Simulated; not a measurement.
# Ta4W: properties of a relaxed candidate, part 2 of 3

The task, for Ta4W: see whether it has a gap, which orbitals make up the states near it and how charge is shared, tighten the relaxation, test it by its phonons and see how the gap depends on the functional.

DFT PBE, scalar-relativistic, plane waves, PAW.

**4. Tight relaxation for the response runs, on the response runs' mesh and smearing**

Input file input.yaml:

```yaml
crystal:
  lattice:
    - [-1.6394818, 1.6394818, 8.2702159]
    - [1.6394818, -1.6394818, 8.2702159]
    - [1.6394818, 1.6394818, -8.2702159]
  atoms:
    - { symbol: Ta, position: [0.596189, 0.596189, 0.0] }
    - { symbol: Ta, position: [0.199596, 0.199596, 0.0] }
    - { symbol: Ta, position: [0.800404, 0.800404, 0.0] }
    - { symbol: Ta, position: [0.403811, 0.403811, 0.0] }
    - { symbol: W, position: [0.0, 0.0, 0.0] }
basis:
  ecutwfc: 420
kpoints:
  mp_grid: { grid: [16, 16, 16] }
hamiltonian:
  xc: pbe
scf:
  occupations: { method: fermi_dirac, width: 0.15 }
output:
  forces: true
  stress: true
  eigenvalues: true
relax:
  adjacent_minimum: "off"
  f_tol: 0.001
  max_steps: 60
  cell: { stress_tol: 0.01 }
```

The run is started by

```
> dft run input.yaml --threads 1 --pin off --max-ram 3072MiB --backend cpu --events-out ev --progress --plain --runs-dir out
```

The program printed:

```text
Warning: RAYON_NUM_THREADS=1 ignored (pool sized by the plan → 1); use --threads N
basis.fft_grid_basis auto: the FFT boxes are laid along the combinations [[1, 0, 1], [0, 1, 1], [0, 0, 1]] of the cell's own vectors, 3.279, 3.279 and 8.589 Å long. The dense box has 24×24×60 points. Along the cell's own vectors, as sized, it would have 60×60×60, 6.25 times as many. Of the 16 symmetry operations that the crystal satisfies within crystal.symmetry.tolerance (time reversal apart; of a slab, those that keep its plane) the dense box along the cell's own vectors carries 16, and the one as laid loses 12 of those. basis.fft_grid_basis: typed keeps the cell's own vectors: state it where this run's energies or levels are differenced outside the engine with another run's, or held beside a run that keeps those vectors.
band count auto-derived: 41 (N_el = 66.0; filled up to band 33; 40 by the electrons, moments and atoms)
Engine: dft, aarch64-unknown-linux-gnu
Pseudopotentials: kind: paw
Pseudopotential: Ta, paw, valence charge 13, recommended cutoff 420 eV (normal), Ta.paw
Pseudopotential: W, paw, valence charge 14, recommended cutoff 420 eV (normal), W.paw
Functional definition: PBE
  parameter kappa = 0.804
  parameter beta = 0.06672455060314922
  exchange = pbe_x(kappa = kappa, mu = beta*pi^2/3)
  correlation = pbe_c(beta = beta)
Crystal: 5 atoms, lattice volume = 88.918 Å³
Basis set: ecut = 420 eV, 1775 PW (Γ), FFT grids on a1+a3, a2+a3, a3, exchange–correlation on 48×48×120 points (8 copies of the dense FFT grid, shifted against one another)
Bands: 41, of which v1, the nominal top of the filled ones, is band 33 counted from 1 (32 counted from 0)
Symmetry: 16 space group operations
Space group: I4/mmm (ITA 139), of the structure as read, at distance tolerance 4.5e-5 Å
k-points: 349 of 4096
Non-local potential: Ta, projectors of the file, l = 0: 3, l = 1: 2, l = 2: 2, l = 3: 1
Non-local potential: W, projectors of the file, l = 0: 3, l = 1: 2, l = 2: 2, l = 3: 1
PAW form: soft (Blöchl's): semilocal exchange-correlation on the pseudo side does not see the compensation charge
PAW one-centre angular grid: Ta, 590 points (default); XC on 64 Gauss nodes
PAW one-centre angular grid: W, 590 points (default); XC on 64 Gauss nodes
Initial density: superposition of atomic densities (neutral atoms: chi_scale 0, normalization atom), corrected by the library's trained network
Initial wavefunctions: pseudopotential atomic-orbital guess
Functional: x = pbe(κ = 0.804, μ = 0.2195149727645171), c = pbe(β = 0.06672455060314922)
SCF iter   1: F=—  HF=-50114.240045 eV  |F-HF|=—  |Δ(HF+E_count)|=         —  Δρ=7.49e-3  dr2=4.61e-1  ethr=1.77e-3  ⟨swp⟩=4.2  Hψ=53339  notcnv=0
preconditioner: auto → Kerker (q_TF=auto, 2.596 Å⁻¹)  [metal: Δε(μ)=0.002 eV  Ē_g=4.670 eV  σ=0.150 eV  W_gap=0.00  n_scr=22 (ndim 8)  ℏωp=20.1 eV  f_vac=0.000  D(μ)=5.42/eV (n_scr^D=60)]
SCF iter   2: F=—  HF=-50114.221964 eV  |F-HF|=—  |Δ(HF+E_count)|=   1.81e-2  Δρ=3.98e-3  dr2=1.34e-1  ethr=6.99e-4  ⟨swp⟩=1.0  Hψ=17101  notcnv=0
SCF iter   3: F=—  HF=-50114.214748 eV  |F-HF|=—  |Δ(HF+E_count)|=   7.22e-3  Δρ=5.04e-4  dr2=1.90e-4  ethr=2.04e-4  ⟨swp⟩=1.2  Hψ=14373  notcnv=0
SCF iter   4: F=—  HF=-50114.214706 eV  |F-HF|=—  |Δ(HF+E_count)|=   4.20e-5  Δρ=8.83e-5  dr2=2.72e-5  ethr=2.88e-7  ⟨swp⟩=2.0  Hψ=19315  notcnv=0
SCF iter   5: F=—  HF=-50114.214704 eV  |F-HF|=—  |Δ(HF+E_count)|=   1.67e-6  Δρ=1.75e-5  dr2=1.18e-6  ethr=4.13e-8  ⟨swp⟩=2.0  Hψ=16997  notcnv=0
SCF iter   6: F=-50114.214704 eV  HF=-50114.214704 eV  |F-HF|=3.68e-9  |Δ(HF+E_count)|=   7.61e-8  Δρ=3.19e-6  dr2=8.80e-9  ethr=1.52e-10  ⟨swp⟩=7.0  Hψ=57407  notcnv=0
SCF 1 converged in 6 iterations: F = -50114.214704 eV  dr2 = 8.80e-9
relax step   1: F+E_penalty+E_count = -50114.21470441 eV  Δ(F+E_penalty+E_count) = +0.000e0 eV  max|allowed force component| = 5.241e-3 eV/Å  Δτ_max = 0.0000 Å  P = +0.356 GPa  Ω = 88.918 Å³  (6 SCF iters, dr2 threshold 1.00e-7 eV, accepted)
Crystal: 5 atoms, lattice volume = 89.621 Å³
Basis set: ecut = 420 eV, 1791 PW (Γ), FFT grids on a1+a3, a2+a3, a3, exchange–correlation on 48×48×120 points (8 copies of the dense FFT grid, shifted against one another)
Initial density: handed on by an earlier stage of this run
Initial wavefunctions: those handed on with the density
iter 1 solved again at ethr=3.22e-5 eV; its pass at ethr=3.10e-3 eV (dr2=2.12e-2 eV) is discarded
SCF iter   1: F=—  HF=-50114.213512 eV  |F-HF|=—  |Δ(HF+E_count)|=         —  Δρ=1.61e-3  dr2=2.14e-2  ethr=3.22e-5  ⟨swp⟩=1.0  Hψ=53444  notcnv=0
preconditioner: auto → Kerker (q_TF=auto, 2.593 Å⁻¹)  [metal: Δε(μ)=0.002 eV  Ē_g=4.640 eV  σ=0.150 eV  W_gap=0.00  n_scr=22 (ndim 8)  ℏωp=20.0 eV  f_vac=0.000  D(μ)=5.52/eV (n_scr^D=60)]
SCF iter   2: F=—  HF=-50114.212718 eV  |F-HF|=—  |Δ(HF+E_count)|=   7.94e-4  Δρ=8.26e-4  dr2=6.17e-3  ethr=3.22e-5  ⟨swp⟩=1.0  Hψ=14309  notcnv=0
SCF iter   3: F=—  HF=-50114.212379 eV  |F-HF|=—  |Δ(HF+E_count)|=   3.38e-4  Δρ=1.10e-4  dr2=1.49e-5  ethr=9.35e-6  ⟨swp⟩=1.0  Hψ=14323  notcnv=0
SCF iter   4: F=—  HF=-50114.212382 eV  |F-HF|=—  |Δ(HF+E_count)|=   3.15e-6  Δρ=2.48e-5  dr2=4.36e-7  ethr=2.26e-8  ⟨swp⟩=2.1  Hψ=19551  notcnv=0
iter 5 did not close the SCF: its close was put off for the readings that it lacked (scf_convergence_deferred on its scf_iter line)
SCF iter   5: F=-50114.212382 eV  HF=-50114.212382 eV  |F-HF|=2.34e-8  |Δ(HF+E_count)|=   8.64e-8  Δρ=6.57e-6  dr2=4.33e-8  ethr=6.61e-10  ⟨swp⟩=2.8  Hψ=24634  notcnv=0
SCF iter   6: F=-50114.212382 eV  HF=-50114.212382 eV  |F-HF|=2.33e-10  |Δ(HF+E_count)|=   7.63e-9  Δρ=9.58e-7  dr2=6.50e-10  ethr=6.56e-11  ⟨swp⟩=3.3  Hψ=48398  notcnv=0
SCF 2 converged in 6 iterations: F = -50114.212382 eV  dr2 = 6.50e-10
relax step   2: F+E_penalty+E_count = -50114.21238227 eV  Δ(F+E_penalty+E_count) = +2.322e-3 eV  max|allowed force component| = 1.423e-2 eV/Å  Δτ_max = 0.0016 Å  P = -1.284 GPa  Ω = 89.621 Å³  energy of the carried Pulay correction = -2.546e-4 eV  (6 SCF iters, dr2 threshold 3.83e-7 eV, rejected (line search))
Crystal: 5 atoms, lattice volume = 89.070 Å³
iter 1 solved again at ethr=1.96e-5 eV; its pass at ethr=3.10e-3 eV (dr2=1.29e-2 eV) is discarded
SCF iter   1: F=—  HF=-50114.215509 eV  |F-HF|=—  |Δ(HF+E_count)|=         —  Δρ=1.25e-3  dr2=1.29e-2  ethr=1.96e-5  ⟨swp⟩=1.0  Hψ=52850  notcnv=0
preconditioner: auto → Kerker (q_TF=auto, 2.595 Å⁻¹)  [metal: Δε(μ)=0.002 eV  Ē_g=4.663 eV  σ=0.150 eV  W_gap=0.00  n_scr=22 (ndim 8)  ℏωp=20.1 eV  f_vac=0.000  D(μ)=5.51/eV (n_scr^D=60)]
SCF iter   2: F=—  HF=-50114.215025 eV  |F-HF|=—  |Δ(HF+E_count)|=   4.84e-4  Δρ=6.42e-4  dr2=3.72e-3  ethr=1.96e-5  ⟨swp⟩=1.0  Hψ=14309  notcnv=0
SCF iter   3: F=—  HF=-50114.214820 eV  |F-HF|=—  |Δ(HF+E_count)|=   2.05e-4  Δρ=8.57e-5  dr2=9.12e-6  ethr=5.64e-6  ⟨swp⟩=1.0  Hψ=14324  notcnv=0
SCF iter   4: F=—  HF=-50114.214823 eV  |F-HF|=—  |Δ(HF+E_count)|=   2.70e-6  Δρ=1.91e-5  dr2=2.55e-7  ethr=1.38e-8  ⟨swp⟩=2.1  Hψ=19570  notcnv=0
SCF iter   5: F=—  HF=-50114.214822 eV  |F-HF|=—  |Δ(HF+E_count)|=   6.54e-7  Δρ=5.11e-6  dr2=2.45e-8  ethr=3.87e-10  ⟨swp⟩=2.9  Hψ=25490  notcnv=0
SCF iter   6: F=—  HF=-50114.214822 eV  |F-HF|=—  |Δ(HF+E_count)|=   4.37e-9  Δρ=7.20e-7  dr2=3.42e-10  ethr=3.72e-11  ⟨swp⟩=2.8  Hψ=23791  notcnv=0
SCF iter   7: F=—  HF=-50114.214822 eV  |F-HF|=—  |Δ(HF+E_count)|=  7.28e-12  Δρ=1.02e-7  dr2=6.24e-12  ethr=1.00e-12  ⟨swp⟩=1.2  Hψ=14703  notcnv=0
SCF iter   8: F=-50114.214822 eV  HF=-50114.214822 eV  |F-HF|=2.18e-11  |Δ(HF+E_count)|=  2.18e-11  Δρ=1.70e-8  dr2=2.15e-13  ethr=1.00e-12  ⟨swp⟩=6.2  Hψ=59291  notcnv=0
SCF 3 converged in 8 iterations: F = -50114.214822 eV  dr2 = 2.15e-13
relax step   3: F+E_penalty+E_count = -50114.21482206 eV  Δ(F+E_penalty+E_count) = -1.176e-4 eV  max|allowed force component| = 1.352e-3 eV/Å  Δτ_max = 0.0004 Å  P = -0.002 GPa  Ω = 89.070 Å³  energy of the carried Pulay correction = -5.510e-5 eV  (8 SCF iters, accepted)
iter 1 solved again at ethr=6.40e-9 eV; its pass at ethr=3.10e-3 eV (dr2=4.22e-6 eV) is discarded
SCF iter   1: F=—  HF=-50114.214821 eV  |F-HF|=—  |Δ(HF+E_count)|=         —  Δρ=3.17e-5  dr2=4.46e-6  ethr=6.40e-9  ⟨swp⟩=2.1  Hψ=63562  notcnv=0
preconditioner: auto → Kerker (q_TF=auto, 2.595 Å⁻¹)  [metal: Δε(μ)=0.003 eV  Ē_g=4.664 eV  σ=0.150 eV  W_gap=0.01  n_scr=22 (ndim 8)  ℏωp=20.1 eV  f_vac=0.000  D(μ)=5.50/eV (n_scr^D=60)]
SCF iter   2: F=—  HF=-50114.214822 eV  |F-HF|=—  |Δ(HF+E_count)|=   9.38e-7  Δρ=1.78e-5  dr2=1.26e-6  ethr=6.40e-9  ⟨swp⟩=1.0  Hψ=14309  notcnv=0
SCF iter   3: F=—  HF=-50114.214822 eV  |F-HF|=—  |Δ(HF+E_count)|=   7.42e-8  Δρ=2.40e-6  dr2=6.71e-9  ethr=1.90e-9  ⟨swp⟩=1.0  Hψ=14321  notcnv=0
iter 4 did not close the SCF: its close was put off for the readings that it lacked (scf_convergence_deferred on its scf_iter line)
SCF iter   4: F=-50114.214822 eV  HF=-50114.214822 eV  |F-HF|=5.82e-11  |Δ(HF+E_count)|=   1.76e-9  Δρ=4.19e-7  dr2=1.26e-10  ethr=1.02e-11  ⟨swp⟩=2.0  Hψ=18613  notcnv=0
iter 5 did not close the SCF: its close was put off for the readings that it lacked (scf_convergence_deferred on its scf_iter line)
SCF iter   5: F=-50114.214822 eV  HF=-50114.214822 eV  |F-HF|=2.18e-11  |Δ(HF+E_count)|=  2.18e-11  Δρ=9.32e-8  dr2=1.02e-11  ethr=1.00e-12  ⟨swp⟩=1.2  Hψ=14488  notcnv=0
SCF iter   6: F=-50114.214822 eV  HF=-50114.214822 eV  |F-HF|=1.46e-11  |Δ(HF+E_count)|=  7.28e-12  Δρ=2.04e-8  dr2=3.38e-13  ethr=1.00e-12  ⟨swp⟩=2.2  Hψ=40948  notcnv=0
SCF 4 converged in 6 iterations: F = -50114.214822 eV  dr2 = 3.38e-13
relax step   4: F+E_penalty+E_count = -50114.21482216 eV  Δ(F+E_penalty+E_count) = -1.020e-7 eV  max|allowed force component| = 8.908e-4 eV/Å  Δτ_max = 0.0001 Å  P = -0.003 GPa  Ω = 89.070 Å³  energy of the carried Pulay correction = -5.530e-5 eV  (6 SCF iters, dr2 threshold 6.78e-10 eV, accepted)
Initial wavefunctions: pseudopotential atomic-orbital guess (no wavefunctions were taken with the density)
iter 1 solved again at ethr=3.17e-9 eV; its pass at ethr=3.10e-3 eV (dr2=2.09e-6 eV) is discarded
SCF iter   1: F=—  HF=-50114.214878 eV  |F-HF|=—  |Δ(HF+E_count)|=         —  Δρ=6.64e-6  dr2=1.95e-9  ethr=3.17e-9  ⟨swp⟩=4.1  Hψ=98830  notcnv=0
SCF iter   2: F=—  HF=-50114.214880 eV  |F-HF|=—  |Δ(HF+E_count)|=   1.18e-6  Δρ=3.41e-6  dr2=5.41e-10  ethr=2.95e-12  ⟨swp⟩=2.6  Hψ=26965  notcnv=0
SCF iter   3: F=—  HF=-50114.214880 eV  |F-HF|=—  |Δ(HF+E_count)|=   1.32e-8  Δρ=1.30e-7  dr2=3.38e-12  ethr=1.00e-12  ⟨swp⟩=2.9  Hψ=25879  notcnv=0
iter 4 did not close the SCF: its close was put off for the readings that it lacked (scf_convergence_deferred on its scf_iter line)
SCF iter   4: F=-50114.214880 eV  HF=-50114.214880 eV  |F-HF|=7.28e-12  |Δ(HF+E_count)|=  2.18e-11  Δρ=4.28e-8  dr2=5.45e-13  ethr=1.00e-12  ⟨swp⟩=1.0  Hψ=14309  notcnv=0
iter 5 did not close the SCF: its close was put off for the readings that it lacked (scf_convergence_deferred on its scf_iter line)
SCF iter   5: F=-50114.214880 eV  HF=-50114.214880 eV  |F-HF|=0.00e0  |Δ(HF+E_count)|=  7.28e-12  Δρ=4.38e-9  dr2=1.36e-14  ethr=1.00e-12  ⟨swp⟩=1.0  Hψ=14309  notcnv=0
iter 6 did not close the SCF: its close was put off for the readings that it lacked (scf_convergence_deferred on its scf_iter line)
SCF iter   6: F=-50114.214880 eV  HF=-50114.214880 eV  |F-HF|=0.00e0  |Δ(HF+E_count)|=    0.00e0  Δρ=1.03e-9  dr2=4.81e-16  ethr=1.00e-12  ⟨swp⟩=1.0  Hψ=14309  notcnv=0
iter 7 did not close the SCF: its close was put off for the readings that it lacked (scf_convergence_deferred on its scf_iter line)
SCF iter   7: F=-50114.214880 eV  HF=-50114.214880 eV  |F-HF|=0.00e0  |Δ(HF+E_count)|=    0.00e0  Δρ=1.65e-10  dr2=1.87e-17  ethr=1.00e-12  ⟨swp⟩=1.0  Hψ=14309  notcnv=0
SCF iter   8: F=-50114.214880 eV  HF=-50114.214880 eV  |F-HF|=7.28e-12  |Δ(HF+E_count)|=  1.46e-11  Δρ=5.19e-11  dr2=1.30e-18  ethr=1.00e-12  ⟨swp⟩=1.6  Hψ=31137  notcnv=0
SCF 5 converged in 8 iterations: F = -50114.214880 eV  dr2 = 1.30e-18
relax step   5: F+E_penalty+E_count = -50114.21487968 eV  Δ(F+E_penalty+E_count) = -5.752e-5 eV  max|allowed force component| = 8.854e-4 eV/Å  Δτ_max = 0.0000 Å  P = -0.003 GPa  Ω = 89.070 Å³  stress off target by 7.63e-3 GPa  SCF on the basis re-selected at this cell (its energy is not comparable with the rows above)  (8 SCF iters)
basis re-selected at this cell: Δ(F+E_penalty+E_count) = -5.752e-5 eV, ΔP = +0.001 GPa vs the last step (what re-selecting the basis moved, of the pressure what is left beyond the Pulay correction that the steps carried, after the strain that the cell walked since its last selection, with what the two solves' SCF thresholds leave and, on support functions, any second-order correction that the steps lacked; it is no measure of the basis error at this ecutwfc). This SCF's stress stands 7.63e-3 GPa from its target on what of the cell is left free (relax.cell.stress_tol is 1.00e-2 GPa) and its largest allowed force component is 8.85e-4 eV/Å (relax.f_tol is 1.00e-3 eV/Å): within both
SCF converged after 8 iterations
Free energy (F): -50114.214880 eV
Harris-Foulkes:  -50114.214880 eV  (|F-HF|=7.28e-12)
Internal energy: -50113.808023 eV  (E = F + TS)
E sigma→0 (E₀):  -50114.011451 eV
Entropy (-TS):   -0.406857 eV (-81.371 meV/atom)
Fermi energy:    18.959336 eV
--- Per-component energies (eV) ---
  E_band       = -519.939567
  E_kinetic    = 1912.157606
  E_local      = -2880.268585  (includes V_loc(G=0)·N_el)
  E_nonlocal   = 60.199076
  E_hartree    = 1009.600237
  E_xc         = -1140.142404
  E_vxc        = -1054.168610  (∫ρ·V_xc dr)
  E_paw        = -42149.124073  (= ΣΔE_a)
  E_vpaw       = -577.060051  (= ΣTr[D̂ρ^β])
  E_aug_tail   = 0.000523  (compensation charges beyond the density's cutoff)
  E_ewald      = -6926.230403
  E_smearing   = -0.406857  (= −TS)
  E_closure    = 0.000000  (closes the sum)
  Σ components = -50114.214880   (vs F -50114.214880, Δ=0.00e0)
--- Forces (eV/Å), atoms counted from 1 ---
  atom   1  Ta     0.00000000     0.00000000     0.00088541
  atom   2  Ta    -0.00000000     0.00000000     0.00047365
  atom   3  Ta     0.00000000    -0.00000000    -0.00047365
  atom   4  Ta     0.00000000    -0.00000000    -0.00088541
  atom   5  W     -0.00000000     0.00000000     0.00000000
  max |Σ_I F_I| component: 4.88e-19 eV/Å
--- Stress (GPa, compression-positive) ---
       -0.007589       0.000000       0.000000
        0.000000      -0.007589       0.000000
        0.000000       0.000000       0.007633
  P = ⅓ Tr σ = -0.0025 GPa (-0.025 kbar)
--- Band table (eV; the first three rows and the last of 349) ---
  k-point 0: bands = ["-54.1920", "-48.1604", "-48.1283", "-48.0664", "-47.9910", "-18.4758", "-18.4168", "-18.4168", "-14.9719", "-14.8290", "-14.8290", "-14.7724", "-14.6431", "-14.6369", "-14.6369", "-14.4316", "-14.4316", "-14.2357", "-14.2012", "-14.2012", "10.8971", "13.8388", "13.9746", "15.1824", "15.4118", "15.6627", "15.6875", "18.9370", "18.9956", "19.0992", "19.0992", "19.2736", "19.6896", "19.6896", "19.7289", "19.7289", "20.9308", "21.4624", "22.6294", "22.6416", "22.9147"]
  k-point 1: bands = ["-54.1916", "-48.1572", "-48.1268", "-48.0664", "-47.9933", "-18.4763", "-18.4229", "-18.4216", "-14.9663", "-14.8600", "-14.8421", "-14.7462", "-14.7392", "-14.6459", "-14.5456", "-14.4375", "-14.4309", "-14.2305", "-14.2269", "-14.2034", "11.0719", "13.9170", "14.0467", "15.2893", "15.5162", "15.7725", "15.7912", "18.4789", "18.5795", "18.9733", "18.9885", "19.2507", "19.6010", "19.6878", "20.0576", "20.1882", "21.5181", "21.7742", "21.8486", "22.0032", "22.4840"]
  k-point 2: bands = ["-54.1903", "-48.1484", "-48.1225", "-48.0664", "-47.9995", "-18.4768", "-18.4403", "-18.4360", "-14.9614", "-14.9109", "-14.8791", "-14.8061", "-14.7032", "-14.6715", "-14.5025", "-14.4545", "-14.4278", "-14.2771", "-14.2238", "-14.2096", "11.5734", "14.1593", "14.2727", "15.6036", "15.8123", "16.0838", "16.0957", "17.9856", "18.1091", "18.4268", "18.5905", "18.9875", "19.4028", "19.9641", "20.2086", "20.3977", "20.8378", "20.9416", "22.1324", "22.6594", "22.6633"]
  k-point 348: bands = ["-54.1920", "-48.1577", "-48.1329", "-48.0638", "-47.9917", "-18.4759", "-18.4168", "-18.4168", "-14.9282", "-14.8949", "-14.8233", "-14.8233", "-14.6502", "-14.6502", "-14.5060", "-14.4214", "-14.4214", "-14.2942", "-14.2039", "-14.2039", "11.6239", "11.8933", "14.9187", "14.9456", "15.8262", "15.8476", "16.6637", "17.0460", "19.0678", "19.0678", "19.3939", "19.4879", "19.4879", "20.3115", "20.6861", "20.6861", "20.8851", "20.8851", "21.3080", "21.3934", "22.8277"]
--- Relaxed structure (4 steps of the walk, 3 accepted, 1 SCFs on fresh bases) ---
  F+E_penalty+E_count = -50114.21487968 eV   max|allowed force component| = 8.854e-4 eV/Å   (the final SCF, on the basis selected at the relaxed cell)
  cell:  # Å, volume = 89.0702 Å³
    - [-1.6402290179115073, 1.6402290179115073, 8.276819394537931]
    - [1.6402290179115073, -1.6402290179115073, 8.276819394537931]
    - [1.6402290179115073, 1.6402290179115073, -8.276819394537931]
  atoms:
    - { symbol: Ta, position: [0.5961608115382949, 0.5961608115382949, -6.085946026901822e-35] }
    - { symbol: Ta, position: [0.19960891726411578, 0.19960891726411578, -8.016239026750686e-37] }
    - { symbol: Ta, position: [0.8003910827358842, 0.8003910827358842, -4.912018792658113e-35] }
    - { symbol: Ta, position: [0.4038391884617049, 0.4038391884617049, -4.632128475282839e-35] }
    - { symbol: W, position: [-3.7498438116056497e-37, 4.210892612325638e-36, 4.12700249757764e-36] }
```

Wall time 5.8 min (1 thread of Arm Neoverse V2, shared host); peak memory 1 GiB.

The steps of the relaxation:

```
step  E - E(step 1) (eV/cell)  largest force component (eV/Å)  pressure (GPa)  volume (Å³)
   1                   0.0000                          0.0052            0.36        88.92
   2                   0.0023                          0.0142           -1.28        89.62
   3                  -0.0001                          0.0014            0.00        89.07
   4                  -0.0001                          0.0009            0.00        89.07
   5                  -0.0002                          0.0009            0.00        89.07
```

Step 1 is the start. Step 5 repeats the geometry before it on a plane-wave basis chosen anew for that cell, so its energy need not be comparable with the rows above. Step 2 was tried and not accepted.

Lengths and angles in the start's conventional setting:

|  | before | after | change |
| --- | --- | --- | --- |
| a (Å) | 3.279 | 3.280 | 0.0 % |
| b (Å) | 3.279 | 3.280 | 0.0 % |
| c (Å) | 16.540 | 16.554 | +0.1 % |
| volume (Å³/atom) | 17.78 | 17.81 | +0.2 % |
| shortest distance (Å) | 2.812 | 2.813 | 0.0 % |
| space group (0.01 Å) | I4/mmm | I4/mmm | same |

The run keeps the 16 symmetry operations of the start, so it could not have lowered the symmetry.

(Part 2 of 3 ends here.)
